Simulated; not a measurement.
Debugging energies of removing a hydrogen of C3H5NO, SMILES NC=CC=O (the Python package of the program (0.2.0)).

`run_bde.py`
```python
'''Cost of removing each kind of hydrogen from C3H5NO, fragments frozen.'''

import dft as az


def energy(molecule, charge=0, unpaired=0):
    calc = molecule.calculation().basis(gaussian='cc-pVDZ').functional('hf')
    if charge:
        calc = calc.charge(charge)
    if unpaired:
        calc = calc.spin('collinear', total=unpaired)
    return calc.report['free_energy_ev']

def without(molecule, index):
    rest = az.Crystal.molecule()
    for i, site in enumerate(molecule.cartesian_sites):
        if i != index:
            rest = rest.atom(site.symbol, site.position_ang)
    return rest

c3h5no = (
    az.Crystal.molecule()
    .atom('N', (0.6946, -0.2335, 1.7767))
    .atom('C', (0.5223, -0.0383, 0.4071))
    .atom('C', (-0.6407, 0.157, -0.2863))
    .atom('C', (-0.5002, 0.3269, -1.7415))
    .atom('O', (-1.6, 0.4597, -2.4044))
    .atom('H', (-0.2201, -0.4082, 2.2448))
    .atom('H', (1.4522, -0.7743, 2.0592))
    .atom('H', (1.529, -0.0563, -0.1043))
    .atom('H', (-1.5769, 0.225, 0.2408))
    .atom('H', (0.4228, 0.2909, -2.1891))
)

whole = energy(c3h5no, 0)
hydrogen = energy(az.Crystal.molecule().atom('H', (0, 0, 0)), 0, 1)
print(f'E(molecule) = {whole:.5f} eV, E(H) = {hydrogen:.5f} eV')
for index in [6, 7, 8]:
    radical = energy(without(c3h5no, index), 0, 1)
    print(f'H{index}: homolysis {(radical + hydrogen - whole):.3f} eV')
```

Running `python run_bde.py` prints:
```text
Traceback (most recent call last):
  File "run_bde.py", line 35, in <module>
    whole = energy(c3h5no, 0)
  File "run_bde.py", line 12, in energy
    return calc.report['free_energy_ev']
           ^^^^^^^^^^^
AttributeError: 'Calculation' object has no attribute 'report'
```

Find the fault and give the corrected script.

The fault: the calculation is never run. The change:

```diff
--- before
+++ after
@@ -11,3 +11,3 @@
         calc = calc.spin('collinear', total=unpaired)
-    return calc.report['free_energy_ev']
+    return calc.run(threads=1).report['free_energy_ev']
```

With that change:

Running `python run_bde.py` prints:
```text
E(molecule) = -6688.42360 eV, E(H) = -13.58606 eV
H6: homolysis 2.643 eV
H7: homolysis 3.741 eV
H8: homolysis 4.044 eV
```

Reading the output:
- Total energies depend on the basis set; only differences at equal settings carry meaning.
- The geometry is a force-field or estimated start, not a minimum of this method, and the basis set is short of its limit. All parts are taken at fixed geometry, without zero-point energy.
- The expectation value of S² is noticeably off S(S+1) in at least one run, so that state is spin-contaminated.
- Hartree-Fock leaves correlation out, so bond, atomisation and ionisation energies come out well too low.
- Run time: 18 s on 1 thread of Arm Neoverse V2, on a shared host, peak memory 0.24 GiB.
